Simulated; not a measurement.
# SrBeCl4: one candidate of a structure search

Aim: relax a trial structure of SrBeCl4 and see where it ends.

Program: an electronic-structure code. Level of theory: DFT PBE, scalar-relativistic, plane waves, PAW. These are calculated values, not measurements.

## 1. The structure to begin with

It takes space group P4/mmm (No. 123, tetragonal). The conventional cell has a = 4.158 Å, b = 4.158 Å, c = 7.374 Å, α = 90.00°, β = 90.00°, γ = 90.00°. Sr (site symmetry 4/mmm) has 8 Cl at 3.34 Å as nearest neighbours. Be (site symmetry 4/mmm) is surrounded by 6 Cl at 2.08 to 2.10 Å. Cl (site symmetry 4mm) has 1 Be at 2.10 Å as nearest neighbours. Around Cl (site symmetry mmm) lie 2 Be at 2.08 Å.

Coordinates:

```xyz
6
Lattice="4.1580 0.0000 0.0000 0.0000 4.1580 0.0000 0.0000 0.0000 7.3740" Properties=species:S:1:pos:R:3 pbc="T T T"
Sr    2.0790    2.0790    3.6870
Be    0.0000    0.0000    0.0000
Cl    0.0000    0.0000    5.2740
Cl    2.0790    0.0000    0.0000
Cl    0.0000    2.0790    0.0000
Cl    0.0000    0.0000    2.1000
```

Recipe of the guess: perovskite family, Dion-Jacobson layers, n = 1 (P4/mmm, No. 123). Lengths come from tabulated atomic sizes and are only a guess.

## 2. The guess as it stands, on a coarse mesh

The input, input.yaml:

```yaml
crystal:
  lattice:
    - [4.158, 0.0, 0.0]
    - [0.0, 4.158, 0.0]
    - [0.0, 0.0, 7.37396786]
  atoms:
    - { symbol: Sr, position: [0.5, 0.5, 0.5] }
    - { symbol: Be, position: [0.0, 0.0, 0.0] }
    - { symbol: Cl, position: [0.0, 0.0, 0.71521438] }
    - { symbol: Cl, position: [0.5, 0.0, 0.0] }
    - { symbol: Cl, position: [0.0, 0.5, 0.0] }
    - { symbol: Cl, position: [0.0, 0.0, 0.28478562] }
basis:
  ecutwfc: 420
kpoints:
  mp_grid: { grid: [4, 4, 4] }
hamiltonian:
  xc: pbe
scf:
  occupations: { method: gaussian, width: 0.1 }
  lower_state_search: "off"
output:
  forces: true
  stress: true
  eigenvalues: true
```

Command:

```
> dft run input.yaml --threads 1 --pin off --max-ram 2048MiB --backend cpu --events-out ev --progress --plain --runs-dir out
```

The log of the run, shortened:

```text
Warning: RAYON_NUM_THREADS=1 ignored (pool sized by the plan → 1); use --threads N
[...]
Pseudopotentials: kind: paw
Pseudopotential: Sr, paw, valence charge 10, recommended cutoff 420 eV (normal), Sr.paw
Pseudopotential: Be, paw, valence charge 2, recommended cutoff 420 eV (normal), Be.paw
Pseudopotential: Cl, paw, valence charge 7, recommended cutoff 420 eV (normal), Cl.paw
Functional definition: PBE
[...]
Crystal: 6 atoms, lattice volume = 127.488 Å³
Basis set: ecut = 420 eV, 2465 PW (Γ), exchange–correlation on 60×60×100 points (8 copies of the dense FFT grid, shifted against one another)
Bands: 26, of which v1, the nominal top of the filled ones, is band 20 counted from 1 (19 counted from 0)
Symmetry: 16 space group operations
Space group: P4/mmm (ITA 123), of the structure as read, at distance tolerance 5.0e-5 Å
k-points: 18 of 64
[...]
SCF iter   1: F=—  HF=-7962.431418 eV  |F-HF|=—  |Δ(HF+E_count)|=         —  Δρ=3.19e-3  dr2=3.13e-2  ethr=1.77e-3  ⟨swp⟩=9.6  Hψ=2830  notcnv=0
[...]
SCF iter   6: F=-7962.420189 eV  HF=-7962.420189 eV  |F-HF|=1.43e-7  |Δ(HF+E_count)|=   1.47e-6  Δρ=7.04e-6  dr2=8.46e-8  ethr=2.50e-10  ⟨swp⟩=7.4  Hψ=2676  notcnv=0
[...]
SCF converged after 6 iterations
Free energy (F): -7962.420189 eV
[...]
E sigma→0 (E₀):  -7962.420189 eV
Entropy (-TS):   -0.000002 eV (-0.000 meV/atom)
Fermi energy:    7.208402 eV
[...]
--- Forces (eV/Å), atoms counted from 1 ---
  atom   1  Sr    -0.00000000     0.00000000     0.00000000
  atom   2  Be     0.00000000     0.00000000     0.00000000
  atom   3  Cl     0.00000000     0.00000000    -2.81630625
  atom   4  Cl     0.00000000     0.00000000     0.00000000
  atom   5  Cl     0.00000000     0.00000000     0.00000000
  atom   6  Cl     0.00000000     0.00000000     2.81630625
[...]
--- Stress (GPa, compression-positive) ---
        8.551554       0.000000       0.000000
        0.000000       8.551554       0.000000
        0.000000       0.000000       8.075610
  P = ⅓ Tr σ = 8.3929 GPa (83.929 kbar)
--- Band table (eV; the first three rows and the last of 18) ---
  k-point 0: bands = ["-30.6732", "-12.5899", "-12.5521", "-12.5521", "-10.4349", "-9.3988", "-8.5237", "-7.1503", "0.2410", "0.2410", "0.8791", "1.0365", "2.6605", "2.6605", "3.2424", "3.2424", "4.5743", "4.6525", "5.5691", "5.5691", "7.4711", "8.0210", "8.5655", "10.3090", "10.7969"]
[...]
```

Wall time 4.8 s (1 thread of AMD EPYC 7R43 (Zen 3), shared host); peak memory 0.41 GiB.

The probe gives pressure 8.4 GPa, largest force 2.82 eV/Å, gap on this mesh 0.55 eV. A cheap, loose relaxation comes first.

## 3. Rough relaxation on the coarse mesh

Edit input.yaml of step 2 so:

```diff
@@ -25 +25,6 @@
   eigenvalues: true
+relax:
+  adjacent_minimum: "off"
+  f_tol: 0.04
+  max_steps: 70
+  cell: { stress_tol: 0.4 }
```

Command:

```
> dft run input.yaml --threads 1 --pin off --max-ram 2048MiB --backend cpu --events-out ev --progress --plain --runs-dir out
```

The log of the run:

```text
Warning: RAYON_NUM_THREADS=1 ignored (pool sized by the plan → 1); use --threads N
Engine: dft, x86_64-unknown-linux-gnu
[... 5 set-up lines as earlier in the session ...]
  parameter kappa = 0.804
  parameter beta = 0.06672455060314922
  exchange = pbe_x(kappa = kappa, mu = beta*pi^2/3)
  correlation = pbe_c(beta = beta)
Crystal: 6 atoms, lattice volume = 127.488 Å³
Basis set: ecut = 420 eV, 2465 PW (Γ), exchange–correlation on 60×60×100 points (8 copies of the dense FFT grid, shifted against one another)
Bands: 26, of which v1, the nominal top of the filled ones, is band 20 counted from 1 (19 counted from 0)
[... 2 set-up lines as earlier in the session ...]
k-points: 18 of 64
Non-local potential: Sr, projectors of the file, l = 0: 3, l = 1: 2, l = 2: 2
Non-local potential: Be, projectors of the file, l = 0: 2, l = 1: 2, l = 2: 1
Non-local potential: Cl, projectors of the file, l = 0: 2, l = 1: 2, l = 2: 2
PAW form: soft (Blöchl's): semilocal exchange-correlation on the pseudo side does not see the compensation charge
PAW one-centre angular grid: Sr, 110 points (default); XC on 64 Gauss nodes
PAW one-centre angular grid: Be, 110 points (default); XC on 64 Gauss nodes
PAW one-centre angular grid: Cl, 110 points (default); XC on 64 Gauss nodes
Initial density: superposition of atomic densities (neutral atoms: chi_scale 0, normalization atom), corrected by the library's trained network
Initial wavefunctions: pseudopotential atomic-orbital guess
Functional: x = pbe(κ = 0.804, μ = 0.2195149727645171), c = pbe(β = 0.06672455060314922)
SCF iter   1: F=—  HF=-7962.431418 eV  |F-HF|=—  |Δ(HF+E_count)|=         —  Δρ=3.19e-3  dr2=3.13e-2  ethr=1.77e-3  ⟨swp⟩=9.6  Hψ=2830  notcnv=0
preconditioner: auto → Resta (q_TF=auto, 2.249 Å⁻¹)  ε∞=3.9  [insulator: Δε(μ)=0.888 eV  Ē_g=11.999 eV  σ=0.100 eV  W_gap=1.00  n_scr=20 (ndim 8)  ℏωp=20.3 eV  f_vac=0.022  D(μ)=0.00/eV (n_scr^D=0)  ε∞_Penn≈3.9]
SCF iter   2: F=—  HF=-7962.423107 eV  |F-HF|=—  |Δ(HF+E_count)|=   8.31e-3  Δρ=1.45e-3  dr2=7.33e-3  ethr=7.83e-5  ⟨swp⟩=2.4  Hψ=820  notcnv=0
SCF iter   3: F=—  HF=-7962.420483 eV  |F-HF|=—  |Δ(HF+E_count)|=   2.62e-3  Δρ=4.12e-4  dr2=4.66e-4  ethr=1.83e-5  ⟨swp⟩=2.3  Hψ=688  notcnv=0
SCF iter   4: F=—  HF=-7962.420346 eV  |F-HF|=—  |Δ(HF+E_count)|=   1.38e-4  Δρ=1.03e-4  dr2=1.56e-5  ethr=1.16e-6  ⟨swp⟩=2.0  Hψ=688  notcnv=0
SCF iter   5: F=—  HF=-7962.420188 eV  |F-HF|=—  |Δ(HF+E_count)|=   1.58e-4  Δρ=3.16e-5  dr2=1.81e-6  ethr=3.91e-8  ⟨swp⟩=2.0  Hψ=711  notcnv=0
SCF iter   6: F=-7962.420189 eV  HF=-7962.420189 eV  |F-HF|=1.43e-7  |Δ(HF+E_count)|=   1.47e-6  Δρ=7.03e-6  dr2=8.46e-8  ethr=2.50e-10  ⟨swp⟩=9.9  Hψ=2857  notcnv=0
SCF 1 converged in 6 iterations: F = -7962.420189 eV  dr2 = 8.46e-8
relax step   1: F+E_penalty+E_count = -7962.42018948 eV  Δ(F+E_penalty+E_count) = +0.000e0 eV  max|allowed force component| = 2.816e0 eV/Å  Δτ_max = 0.0000 Å  P = +8.393 GPa  Ω = 127.488 Å³  (6 SCF iters, dr2 threshold 1.00e-7 eV, accepted)
Crystal: 6 atoms, lattice volume = 131.827 Å³
Basis set: ecut = 420 eV, 2537 PW (Γ), exchange–correlation on 60×60×100 points (8 copies of the dense FFT grid, shifted against one another)
Initial density: handed on by an earlier stage of this run
Initial wavefunctions: those handed on with the density
iter 1 solved again at ethr=2.01e-4 eV; its pass at ethr=3.10e-3 eV (dr2=8.04e-2 eV) is discarded
SCF iter   1: F=—  HF=-7963.095474 eV  |F-HF|=—  |Δ(HF+E_count)|=         —  Δρ=7.76e-3  dr2=8.10e-2  ethr=2.01e-4  ⟨swp⟩=1.0  Hψ=3042  notcnv=0
preconditioner: auto → Resta (q_TF=auto, 2.236 Å⁻¹)  ε∞=3.7  [insulator: Δε(μ)=1.401 eV  Ē_g=12.067 eV  σ=0.100 eV  W_gap=1.00  n_scr=20 (ndim 8)  ℏωp=19.9 eV  f_vac=0.024  D(μ)=0.00/eV (n_scr^D=0)  ε∞_Penn≈3.7]
SCF iter   2: F=—  HF=-7963.079102 eV  |F-HF|=—  |Δ(HF+E_count)|=   1.64e-2  Δρ=4.19e-3  dr2=2.09e-2  ethr=2.01e-4  ⟨swp⟩=2.1  Hψ=608  notcnv=0
SCF iter   3: F=—  HF=-7963.074951 eV  |F-HF|=—  |Δ(HF+E_count)|=   4.15e-3  Δρ=6.30e-4  dr2=8.66e-4  ethr=5.23e-5  ⟨swp⟩=2.1  Hψ=651  notcnv=0
SCF iter   4: F=—  HF=-7963.074952 eV  |F-HF|=—  |Δ(HF+E_count)|=   1.51e-6  Δρ=1.63e-4  dr2=4.64e-5  ethr=2.16e-6  ⟨swp⟩=2.8  Hψ=835  notcnv=0
SCF iter   5: F=—  HF=-7963.074891 eV  |F-HF|=—  |Δ(HF+E_count)|=   6.11e-5  Δρ=3.20e-5  dr2=1.99e-6  ethr=1.16e-7  ⟨swp⟩=2.0  Hψ=701  notcnv=0
SCF iter   6: F=-7963.074893 eV  HF=-7963.074893 eV  |F-HF|=1.98e-7  |Δ(HF+E_count)|=   1.97e-6  Δρ=1.21e-5  dr2=2.45e-7  ethr=1.50e-9  ⟨swp⟩=8.2  Hψ=2505  notcnv=0
the search or the solves at the SCF's close seem to have found levels that the self-consistency loop had missed (the run counts 1). By its estimate they hold under 1e-12 electrons; where the run keeps them, the occupations were computed again with them
SCF 2 converged in 6 iterations: F = -7963.074893 eV  dr2 = 2.45e-7
relax step   2: F+E_penalty+E_count = -7963.07489320 eV  Δ(F+E_penalty+E_count) = -6.547e-1 eV  max|allowed force component| = 2.562e-1 eV/Å  Δτ_max = 0.1946 Å  P = +4.535 GPa  Ω = 131.827 Å³  energy of the carried Pulay correction = -1.067e-4 eV  (6 SCF iters, dr2 threshold 6.00e-7 eV, accepted)
Crystal: 6 atoms, lattice volume = 140.268 Å³
Basis set: ecut = 420 eV, 2729 PW (Γ), exchange–correlation on 60×60×100 points (8 copies of the dense FFT grid, shifted against one another)
iter 1 solved again at ethr=5.88e-5 eV; its pass at ethr=3.10e-3 eV (dr2=2.35e-2 eV) is discarded
SCF iter   1: F=—  HF=-7963.280534 eV  |F-HF|=—  |Δ(HF+E_count)|=         —  Δρ=3.19e-3  dr2=2.49e-2  ethr=5.88e-5  ⟨swp⟩=2.2  Hψ=2816  notcnv=0
preconditioner: auto → Resta (q_TF=auto, 2.213 Å⁻¹)  ε∞=3.7  [insulator: Δε(μ)=1.297 eV  Ē_g=11.791 eV  σ=0.100 eV  W_gap=1.00  n_scr=20 (ndim 8)  ℏωp=19.3 eV  f_vac=0.038  D(μ)=0.00/eV (n_scr^D=0)  ε∞_Penn≈3.7]
SCF iter   2: F=—  HF=-7963.273889 eV  |F-HF|=—  |Δ(HF+E_count)|=   6.65e-3  Δρ=1.78e-3  dr2=8.00e-3  ethr=5.88e-5  ⟨swp⟩=2.0  Hψ=711  notcnv=0
SCF iter   3: F=—  HF=-7963.271189 eV  |F-HF|=—  |Δ(HF+E_count)|=   2.70e-3  Δρ=3.68e-4  dr2=3.73e-4  ethr=2.00e-5  ⟨swp⟩=2.8  Hψ=808  notcnv=0
SCF iter   4: F=—  HF=-7963.271193 eV  |F-HF|=—  |Δ(HF+E_count)|=   3.71e-6  Δρ=1.13e-4  dr2=2.11e-5  ethr=9.33e-7  ⟨swp⟩=2.0  Hψ=727  notcnv=0
SCF iter   5: F=—  HF=-7963.271210 eV  |F-HF|=—  |Δ(HF+E_count)|=   1.70e-5  Δρ=2.60e-5  dr2=1.37e-6  ethr=5.27e-8  ⟨swp⟩=2.2  Hψ=707  notcnv=0
SCF iter   6: F=-7963.271211 eV  HF=-7963.271211 eV  |F-HF|=9.31e-8  |Δ(HF+E_count)|=   1.30e-6  Δρ=8.69e-6  dr2=1.59e-7  ethr=1.50e-9  ⟨swp⟩=8.2  Hψ=2413  notcnv=0
SCF 3 converged in 6 iterations: F = -7963.271211 eV  dr2 = 1.59e-7
relax step   3: F+E_penalty+E_count = -7963.27121127 eV  Δ(F+E_penalty+E_count) = -1.963e-1 eV  max|allowed force component| = 3.620e-1 eV/Å  Δτ_max = 0.0338 Å  P = +1.433 GPa  Ω = 140.268 Å³  energy of the carried Pulay correction = -3.045e-4 eV  (6 SCF iters, dr2 threshold 6.00e-7 eV, accepted)
[... 11 lines left out ...]
relax step   4: F+E_penalty+E_count = -7963.32812028 eV  Δ(F+E_penalty+E_count) = -5.691e-2 eV  max|allowed force component| = 2.347e-1 eV/Å  Δτ_max = 0.0167 Å  P = +0.028 GPa  Ω = 145.030 Å³  energy of the carried Pulay correction = -4.107e-4 eV  (5 SCF iters, dr2 threshold 6.00e-7 eV, accepted)
[... 11 lines left out ...]
relax step   5: F+E_penalty+E_count = -7963.38330619 eV  Δ(F+E_penalty+E_count) = -5.519e-2 eV  max|allowed force component| = 6.211e-2 eV/Å  Δτ_max = 0.0361 Å  P = -0.390 GPa  Ω = 147.390 Å³  energy of the carried Pulay correction = -4.620e-4 eV  (6 SCF iters, dr2 threshold 6.00e-7 eV, accepted)
[... 11 lines left out ...]
relax step   6: F+E_penalty+E_count = -7963.44744370 eV  Δ(F+E_penalty+E_count) = -6.414e-2 eV  max|allowed force component| = 1.518e-2 eV/Å  Δτ_max = 0.0442 Å  P = +0.066 GPa  Ω = 148.411 Å³  energy of the carried Pulay correction = -4.839e-4 eV  (6 SCF iters, dr2 threshold 6.00e-7 eV, accepted)
[... 11 lines left out ...]
relax step   7: F+E_penalty+E_count = -7963.47257533 eV  Δ(F+E_penalty+E_count) = -2.513e-2 eV  max|allowed force component| = 2.028e-2 eV/Å  Δτ_max = 0.0390 Å  P = +0.595 GPa  Ω = 150.141 Å³  energy of the carried Pulay correction = -5.207e-4 eV  (6 SCF iters, dr2 threshold 6.00e-7 eV, accepted)
[... 10 lines left out ...]
relax step   8: F+E_penalty+E_count = -7963.48066050 eV  Δ(F+E_penalty+E_count) = -8.085e-3 eV  max|allowed force component| = 2.724e-2 eV/Å  Δτ_max = 0.0271 Å  P = +0.003 GPa  Ω = 154.469 Å³  energy of the carried Pulay correction = -6.107e-4 eV  (5 SCF iters, dr2 threshold 6.00e-7 eV, accepted)
Basis set: ecut = 420 eV, 3021 PW (Γ), exchange–correlation on 60×60×120 points (8 copies of the dense FFT grid, shifted against one another)
Initial wavefunctions: pseudopotential atomic-orbital guess (no wavefunctions were taken with the density)
iter 1 solved again at ethr=2.15e-6 eV; its pass at ethr=3.10e-3 eV (dr2=8.59e-4 eV) is discarded
SCF iter   1: F=—  HF=-7963.489186 eV  |F-HF|=—  |Δ(HF+E_count)|=         —  Δρ=4.14e-4  dr2=3.55e-5  ethr=2.15e-6  ⟨swp⟩=2.9  Hψ=3998  notcnv=0
preconditioner: auto → Resta (q_TF=auto, 2.178 Å⁻¹)  ε∞=4.0  [insulator: Δε(μ)=0.902 eV  Ē_g=9.787 eV  σ=0.100 eV  W_gap=1.00  n_scr=30 (ndim 8)  ℏωp=16.9 eV  f_vac=0.068  D(μ)=0.00/eV (n_scr^D=0)  ε∞_Penn≈4.0]
SCF iter   2: F=—  HF=-7963.489505 eV  |F-HF|=—  |Δ(HF+E_count)|=   3.19e-4  Δρ=2.18e-4  dr2=9.50e-6  ethr=8.87e-8  ⟨swp⟩=2.3  Hψ=755  notcnv=0
SCF iter   3: F=—  HF=-7963.489653 eV  |F-HF|=—  |Δ(HF+E_count)|=   1.48e-4  Δρ=8.45e-6  dr2=7.42e-8  ethr=2.38e-8  ⟨swp⟩=2.0  Hψ=737  notcnv=0
SCF iter   4: F=—  HF=-7963.489661 eV  |F-HF|=—  |Δ(HF+E_count)|=   7.72e-6  Δρ=2.76e-6  dr2=9.08e-9  ethr=9.60e-12  ⟨swp⟩=8.5  Hψ=2574  notcnv=0
SCF iter   5: F=-7963.489661 eV  HF=-7963.489661 eV  |F-HF|=1.54e-9  |Δ(HF+E_count)|=   2.45e-8  Δρ=4.67e-7  dr2=7.91e-10  ethr=9.60e-12  ⟨swp⟩=5.1  Hψ=1792  notcnv=0
SCF 9 converged in 5 iterations: F = -7963.489661 eV  dr2 = 7.91e-10
relax step   9: F+E_penalty+E_count = -7963.48966114 eV  Δ(F+E_penalty+E_count) = -9.001e-3 eV  max|allowed force component| = 2.666e-2 eV/Å  Δτ_max = 0.0000 Å  P = +0.082 GPa  Ω = 154.469 Å³  stress off target by 3.04e-1 GPa  SCF on the basis re-selected at this cell (its energy is not comparable with the rows above)  (5 SCF iters)
basis re-selected at this cell: Δ(F+E_penalty+E_count) = -9.001e-3 eV, ΔP = +0.079 GPa vs the last step (what re-selecting the basis moved, of the pressure what is left beyond the Pulay correction that the steps carried, after the strain that the cell walked since its last selection, with what the two solves' SCF thresholds leave and, on support functions, any second-order correction that the steps lacked; it is no measure of the basis error at this ecutwfc). The dense FFT grid was sized anew with the basis: this SCF ran on 30×30×60 points, the steps before it on 30×30×50, so part of this shift can come from that change (see relax.cell in the input reference). This SCF's stress stands 3.04e-1 GPa from its target on what of the cell is left free (relax.cell.stress_tol is 4.00e-1 GPa) and its largest allowed force component is 2.67e-2 eV/Å (relax.f_tol is 4.00e-2 eV/Å): within both
SCF converged after 5 iterations
Free energy (F): -7963.489661 eV
Harris-Foulkes:  -7963.489661 eV  (|F-HF|=1.54e-9)
Internal energy: -7963.489661 eV  (E = F + TS)
E sigma→0 (E₀):  -7963.489661 eV
Fermi energy:    5.165740 eV
--- Per-component energies (eV) ---
  E_band       = -214.678253
  E_kinetic    = 907.145146
  E_local      = -1740.581711  (includes V_loc(G=0)·N_el)
  E_nonlocal   = 319.460266
  E_hartree    = 499.316791
  E_xc         = -620.817568
  E_vxc        = -669.923112  (∫ρ·V_xc dr)
  E_paw        = -5391.179256  (= ΣΔE_a)
  E_vpaw       = -29.413196  (= ΣTr[D̂ρ^β])
  E_aug_tail   = 0.000356  (compensation charges beyond the density's cutoff)
  E_ewald      = -1936.833685
  E_smearing   = -0.000000  (= −TS)
  E_closure    = 0.000000  (closes the sum)
  Σ components = -7963.489661   (vs F -7963.489661, Δ=0.00e0)
--- Forces (eV/Å), atoms counted from 1 ---
  atom   1  Sr     0.00000000     0.00000000     0.00000000
  atom   2  Be    -0.00000000    -0.00000000     0.00000000
  atom   3  Cl     0.00000000     0.00000000     0.02666465
  atom   4  Cl    -0.00000000     0.00000000     0.00000000
  atom   5  Cl     0.00000000     0.00000000     0.00000000
  atom   6  Cl     0.00000000     0.00000000    -0.02666465
  max |Σ_I F_I| component: 6.90e-30 eV/Å
--- Stress (GPa, compression-positive) ---
       -0.028637       0.000000       0.000000
        0.000000      -0.028637       0.000000
        0.000000       0.000000       0.304203
  P = ⅓ Tr σ = 0.0823 GPa (0.823 kbar)
--- Band table (eV; the first three rows and the last of 18) ---
  k-point 0: bands = ["-32.5762", "-14.5194", "-14.4418", "-14.4418", "-11.5701", "-11.0270", "-10.6255", "-9.3613", "-1.3853", "-1.3853", "-0.2859", "-0.0277", "0.9449", "0.9449", "1.1779", "1.1779", "2.6188", "2.7080", "3.3922", "3.3922", "5.6125", "5.9304", "6.8149", "7.9712", "8.3859", "8.9594"]
  k-point 1: bands = ["-32.5762", "-14.5195", "-14.4418", "-14.4418", "-11.5509", "-11.0795", "-10.5901", "-9.3613", "-1.3849", "-1.3849", "-0.6750", "0.5832", "0.9223", "0.9223", "1.2020", "1.2020", "2.3047", "2.7060", "3.3921", "3.3921", "5.6234", "6.0842", "6.9664", "7.8480", "8.3862", "8.7246"]
  k-point 2: bands = ["-32.5762", "-14.5196", "-14.4418", "-14.4418", "-11.5287", "-11.1295", "-10.5602", "-9.3613", "-1.3844", "-1.3844", "-0.8504", "0.9031", "0.9031", "1.1798", "1.2227", "1.2227", "1.8003", "2.7040", "3.3920", "3.3920", "5.6343", "6.2407", "7.1946", "7.6287", "8.3865", "8.5024"]
  k-point 17: bands = ["-32.5643", "-14.5494", "-14.5494", "-14.4721", "-10.9988", "-10.5546", "-10.4826", "-10.4826", "-3.0684", "-0.1875", "-0.1412", "0.0998", "0.0998", "0.4698", "0.4698", "2.0068", "2.0068", "2.1976", "3.0387", "4.7107", "7.1806", "7.1816", "8.6947", "8.6947", "8.8457", "9.6617"]
--- Relaxed structure (8 steps of the walk, 8 accepted, 1 SCFs on fresh bases) ---
  F+E_penalty+E_count = -7963.48966114 eV   max|allowed force component| = 2.666e-2 eV/Å   (the final SCF, on the basis selected at the relaxed cell)
  cell:  # Å, volume = 154.4695 Å³
    - [4.1765778908565805, -1.034224743263536e-33, 0.0]
    - [-1.034224743263536e-33, 4.1765778908565805, 0.0]
    - [0.0, 0.0, 8.855263803413191]
  atoms:
    - { symbol: Sr, position: [0.5, 0.5, 0.49999999999999994] }
    - { symbol: Be, position: [1.3618168961522402e-34, 4.1131936367397155e-35, 0.0] }
    - { symbol: Cl, position: [1.5282745858502108e-34, 1.1097179313198059e-35, 0.6712997242660346] }
    - { symbol: Cl, position: [0.5, 1.7972605626809888e-35, 0.0] }
    - { symbol: Cl, position: [3.77545339677282e-35, 0.5, 0.0] }
    - { symbol: Cl, position: [1.180884624741402e-34, -4.1011314853123253e-35, 0.3287002757339653] }
```

Wall time 45 s (1 thread of AMD EPYC 7R43 (Zen 3), shared host); peak memory 0.44 GiB.

Relaxation path:

| step | E - E(step 1) (eV/cell) | largest force component (eV/Å) | pressure (GPa) | volume (Å³) |
| --- | --- | --- | --- | --- |
| 1 | 0.0000 | 2.8163 | 8.39 | 127.49 |
| 2 | -0.6547 | 0.2562 | 4.54 | 131.83 |
| 3 | -0.8510 | 0.3620 | 1.43 | 140.27 |
| 4 | -0.9079 | 0.2347 | 0.03 | 145.03 |
| 5 | -0.9631 | 0.0621 | -0.39 | 147.39 |
| 6 | -1.0273 | 0.0152 | 0.07 | 148.41 |
| 7 | -1.0524 | 0.0203 | 0.59 | 150.14 |
| 8 | -1.0605 | 0.0272 | 0.00 | 154.47 |
| 9 | -1.0695 | 0.0267 | 0.08 | 154.47 |

Step 1 is the start. Step 9 repeats the geometry before it on a plane-wave basis chosen anew for that cell, so its energy need not be comparable with the rows above.

|  | before | after | change |
| --- | --- | --- | --- |
| a (Å) | 4.158 | 4.177 | +0.4 % |
| b (Å) | 4.158 | 4.177 | +0.4 % |
| c (Å) | 7.374 | 8.855 | +20.1 % |
| volume (Å³/atom) | 21.25 | 25.74 | +21.2 % |
| shortest distance (Å) | 2.079 | 2.088 | +0.4 % |
| space group (0.01 Å) | P4/mmm | P4/mmm | same |

The run keeps the 16 symmetry operations of the start, so it could not have lowered the symmetry.

(Part 1 of 2 ends here.)
